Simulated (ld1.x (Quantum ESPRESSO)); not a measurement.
**Co: generating and testing a PAW potential**

Task: generate the file, and judge it by its errors in other configurations, its logarithmic derivatives, its ghosts and its cutoff.

The numbers are computed with ld1.x (Quantum ESPRESSO) 7.5 (PBE, scalar-relativistic, spin-unpolarised reference atom).

### 1 The design

Typed settings, in words:

```json
{
  "element": "cobalt (Co, Z = 27)",
  "type": "PAW",
  "frozen core": "[Ne] 3s2",
  "valence charge": "15",
  "reference configuration": "3p6 3d7 4s2 4p0",
  "partial waves": "4s (bound): rcut 2.05, rcutus 2.50 bohr; 4s channel at 0.1 Ry: rcut 2.05, rcutus 2.50 bohr; 3p (bound): rcut 1.15, rcutus 1.25 bohr; 4p (bound, empty): rcut 1.15, rcutus 1.25 bohr; 3d (bound): rcut 1.35, rcutus 1.75 bohr; 3d channel at 0.1 Ry: rcut 1.35, rcutus 1.75 bohr",
  "local potential": "all-electron potential smoothed inside 1.45 bohr (lloc = -1)",
  "core correction": "not asked for",
  "augmentation charge": "BESSEL, radius 0.85 bohr"
}
```

The outer shells as boxes (Hund's rule for the drawing; the calculation is spin-unpolarised):

```
[Ne] core
3s [↑↓]
3p [↑↓][↑↓][↑↓]
3d [↑↓][↑↓][↑ ][↑ ][↑ ]
4s [↑↓]
4p [  ][  ][  ]
```

An earlier all-electron run gives the scale for the radii.

All-electron outer shells of the reference configuration (PBE, scalar-relativistic, ld1.x):

```json
{"shell": "2p", "level (eV)": "-769.94", "outermost node (bohr)": "–", "outermost maximum (bohr)": "0.17"}
{"shell": "3s", "level (eV)": "-102.40", "outermost node (bohr)": "0.31", "outermost maximum (bohr)": "0.66"}
{"shell": "3p", "level (eV)": "-65.64", "outermost node (bohr)": "0.28", "outermost maximum (bohr)": "0.68"}
{"shell": "3d", "level (eV)": "-8.20", "outermost node (bohr)": "–", "outermost maximum (bohr)": "0.66"}
{"shell": "4s", "level (eV)": "-5.47", "outermost node (bohr)": "0.96", "outermost maximum (bohr)": "2.32"}
{"shell": "4p", "level (eV)": "-1.28", "outermost node (bohr)": "1.05", "outermost maximum (bohr)": "3.25"}
```

### 2 Generating the potential

Contents of Co.in:

```
 &input
   title='Co', zed=27., rel=1, dft='PBE', iswitch=3,
   config='[Ar] 3d7 4s2 4p0',
   nld=3, rlderiv=2.70, eminld=-7.0, emaxld=5.0, deld=0.02
 /
 &inputp
   pseudotype=3, lpaw=.true., tm=.true., lloc=-1, rcloc=1.45,
   nlcc=.false.,
   which_augfun='BESSEL', rmatch_augfun=0.85,
   file_pseudopw='Co.UPF', file_wfcaegen='ae.wfc', file_wfcncgen='nc.wfc', file_beta='beta', file_chi='chi', file_wfcusgen='us.wfc'
 /
6
4S  1  0   2.00   0.00  2.05  2.50  0.0
4S  1  0   0.00   0.10  2.05  2.50  0.0
3P  2  1   6.00   0.00  1.15  1.25  0.0
4P  3  1   0.00   0.00  1.15  1.25  0.0
3D  3  2   7.00   0.00  1.35  1.75  0.0
3D  3  2   0.00   0.10  1.35  1.75  0.0
 &test
   configts(1)='3p6 3d7 4s2 4p0'
 /
```

Command:

```
$ ld1.x < Co.in > Co.out
```

Output in Co.out (without the banner and most projector matrices):

```text
     Program LD1 v.7.5
     --------------------------- All-electron run ----------------------------

     Co
     scalar relativistic calculation

     atomic number is 27.00
     dft =PBE   lsd =0 sic =0 latt =0  beta=0.20 tr2=1.0E-14
     Exchange-correlation= PBE
                           (   1   4   3   4   0   0   0)
     mesh =1193 r(mesh) =  99.89935 a.u. xmin = -7.00 dx = 0.01250
     1 Ry =  13.60569312 eV, c = 137.03599908

     n l     nl                  e(Ry)          e(Ha)          e(eV)
     1 0     1S 1( 2.00)      -558.0826      -279.0413     -7593.1006
     2 0     2S 1( 2.00)       -66.0755       -33.0378      -899.0036
     2 1     2P 1( 6.00)       -56.5897       -28.2948      -769.9416
     3 0     3S 1( 2.00)        -7.5266        -3.7633      -102.4044
     3 1     3P 1( 6.00)        -4.8242        -2.4121       -65.6364
     3 2     3D 1( 7.00)        -0.6030        -0.3015        -8.2040
     4 0     4S 1( 2.00)        -0.4020        -0.2010        -5.4697
     4 1     4P 1( 0.00)        -0.0938        -0.0469        -1.2766

     final scf error:  9.0E-15 reached in  32 iterations

     Etot =   -2786.294851 Ry,   -1393.147426 Ha,  -37909.472697 eV

     Ekin =    2822.267919 Ry,    1411.133959 Ha,   38398.911213 eV
     Encl =   -6674.713191 Ry,   -3337.356595 Ha,  -90814.099355 eV
     Eh   =    1184.776043 Ry,     592.388022 Ha,   16119.699265 eV
     Exc  =    -118.625623 Ry,     -59.312811 Ha,   -1613.983821 eV

     normalization and overlap integrals

     s(1S/1S) =  1.000000  <r> =   0.0562  <r2> =    0.0042  r(max) =   0.0366
     s(2S/2S) =  1.000000  <r> =   0.2555  <r2> =    0.0770  r(max) =   0.2131
     s(2P/2P) =  1.000000  <r> =   0.2250  <r2> =    0.0622  r(max) =   0.1723
     s(3S/3S) =  1.000000  <r> =   0.7736  <r2> =    0.6913  r(max) =   0.6648
     s(3P/3P) =  1.000000  <r> =   0.8160  <r2> =    0.7864  r(max) =   0.6816
     s(3D/3D) =  1.000000  <r> =   1.0711  <r2> =    1.5569  r(max) =   0.6648
     s(4S/4S) =  1.000000  <r> =   2.8937  <r2> =    9.7888  r(max) =   2.3202
     s(4P/4P) =  1.000000  <r> =   4.4224  <r2> =   23.7598  r(max) =   3.2517

     ------------------------ End of All-electron run ------------------------

     --------------------- Generating PAW atomic setup --------------------

      Generating local potential from pseudized AE potential:
      Matching radius rcloc =   1.4500

      Local pseudo, rcloc= 1.461 Estimated cut-off energy=    11.64 Ry

      Computing core charge for PAW:

       r > 0.37 : true rho core
       r < 0.37 : rho core = a sin(br)/r    a=  50.57  b=   6.92

      Integrated core pseudo-charge :   5.57
      Wfc-us  4S rcutus= 2.470  Estimated cut-off energy=     7.41 Ry
      Wfc-us  4S rcutus= 2.470  Estimated cut-off energy=     8.36 Ry
      Wfc-us  3P rcutus= 1.258  Estimated cut-off energy=    52.71 Ry
      Wfc-us  4P rcutus= 1.258  Estimated cut-off energy=    96.13 Ry
      Wfc-us  3D rcutus= 1.740  Estimated cut-off energy=    38.68 Ry
      Wfc-us  3D rcutus= 1.740  Estimated cut-off energy=    57.58 Ry

     Required augmentation: BESSEL   radius:    0.850000
     Suggested rho cutoff for augmentation: 136.28 Ry

     Estimated PAW energy = -304.237473 Ryd

     The PAW screened D coefficients
     1.12508     0.99222     0.00000     0.00000     0.00000     0.00000
     0.99222     0.87652     0.00000     0.00000     0.00000     0.00000
     0.00000     0.00000    -4.06349    -0.55369     0.00000     0.00000
     0.00000     0.00000    -0.55369    -0.21482     0.00000     0.00000
     0.00000     0.00000     0.00000     0.00000    -1.31369    -0.70153
     0.00000     0.00000     0.00000     0.00000    -0.70153    -0.42823

     The PAW descreened D coefficients (US)
    -2.21875    -1.93431     0.00000     0.00000     0.00000     0.00000
    -1.93431    -1.68804     0.00000     0.00000     0.00000     0.00000
     0.00000     0.00000     0.06723    -0.74865     0.00000     0.00000
     0.00000     0.00000    -0.74865    -0.42372     0.00000     0.00000
     0.00000     0.00000     0.00000     0.00000     9.39980     5.20220
     0.00000     0.00000     0.00000     0.00000     5.20220     2.84448

     ------------------- End of pseudopotential generation -------------------

     [... the all-electron block is printed once more ...]


     Computing logarithmic derivative in   2.71267
     Computing logarithmic derivative in   2.71267
     Computing the partial wave expansion
     R is outside the sphere for l=    0 j= 0.00
     R is outside the sphere for l=    0 j= 0.00
     R is outside the sphere for l=    1 j= 0.00
     R is outside the sphere for l=    1 j= 0.00
     R is outside the sphere for l=    2 j= 0.00
     R is outside the sphere for l=    2 j= 0.00

     ---------------------- Testing the pseudopotential ----------------------

     Co
     scalar relativistic calculation

     atomic number is 27.00   valence charge is 15.00
     dft = SLA  PW   PBX  PBC   lsd =0 sic =0 latt =0  beta=0.20 tr2=1.0E-14
     mesh =1193 r(mesh) =  99.89935 xmin = -7.00 dx = 0.01250

     n l     nl             e AE (Ry)        e PS (Ry)    De AE-PS (Ry)
     2 1     3P   1( 6.00)       -4.82419       -4.82420        0.00001
     3 2     3D   1( 7.00)       -0.60298       -0.60300        0.00002
     1 0     4S   1( 2.00)       -0.40202       -0.40201       -0.00000
     3 1     4P   1( 0.00)       -0.09383       -0.09383       -0.00000

     eps = 5.6E-15  iter = 13

     Etot =   -2786.294851 Ry,   -1393.147426 Ha,  -37909.472697 eV
     Etotps =  -304.237468 Ry,    -152.118734 Ha,   -4139.361624 eV

     Ekin =     269.361211 Ry,     134.680605 Ha,    3664.845975 eV
     Encl =    -642.865946 Ry,    -321.432973 Ha,   -8746.636774 eV
     Ehrt =     187.892845 Ry,      93.946423 Ha,    2556.412393 eV
     Ecxc =    -118.625579 Ry,     -59.312789 Ha,   -1613.983218 eV

     ---------------------- End of pseudopotential test ----------------------
```

Wall time 3.8 s (1 thread, shared host). This counts the later configuration tests of the new file too.

Partial waves on a coarse radial grid (AE all-electron, PS pseudo):

| r (bohr) | 3p AE | 3p PS | 3d AE | 3d PS |
| --- | --- | --- | --- | --- |
| 0.125 | -0.6220 | 0.0756 | 0.1318 | 0.0032 |
| 0.250 | -0.2016 | 0.2794 | 0.4523 | 0.0243 |
| 0.375 | 0.5150 | 0.5507 | 0.7273 | 0.0758 |
| 0.500 | 0.9905 | 0.8123 | 0.8886 | 0.1606 |
| 0.625 | 1.1791 | 0.9969 | 0.9494 | 0.2714 |
| 0.750 | 1.1723 | 1.0678 | 0.9423 | 0.3922 |
| 0.875 | 1.0635 | 1.0276 | 0.8973 | 0.5037 |
| 1.000 | 0.9151 | 0.9102 | 0.8342 | 0.5878 |
| 1.125 | 0.7617 | 0.7622 | 0.7646 | 0.6336 |
| 1.250 | 0.6204 | 0.6204 | 0.6949 | 0.6392 |
| 1.375 | 0.4977 | 0.4977 | 0.6285 | 0.6118 |
| 1.500 | 0.3951 | 0.3951 | 0.5668 | 0.5643 |
| 1.625 | 0.3112 | 0.3112 | 0.5105 | 0.5105 |
| 1.750 | 0.2437 | 0.2437 | 0.4595 | 0.4595 |
| 1.875 | 0.1899 | 0.1899 | 0.4135 | 0.4135 |
| 2.000 | 0.1476 | 0.1476 | 0.3723 | 0.3723 |
| 2.125 | 0.1144 | 0.1144 | 0.3353 | 0.3353 |
| 2.250 | 0.0885 | 0.0885 | 0.3022 | 0.3022 |
| 2.375 | 0.0683 | 0.0683 | 0.2724 | 0.2724 |
| 2.500 | 0.0526 | 0.0526 | 0.2456 | 0.2456 |
| 2.625 | 0.0405 | 0.0405 | 0.2216 | 0.2216 |
| 2.750 | 0.0311 | 0.0311 | 0.1999 | 0.1999 |
| 2.875 | 0.0239 | 0.0239 | 0.1804 | 0.1804 |
| 3.000 | 0.0183 | 0.0183 | 0.1629 | 0.1629 |
| 3.125 | 0.0141 | 0.0141 | 0.1470 | 0.1470 |
| 3.250 | 0.0108 | 0.0108 | 0.1328 | 0.1328 |

(Continued in part 2 of 2.)
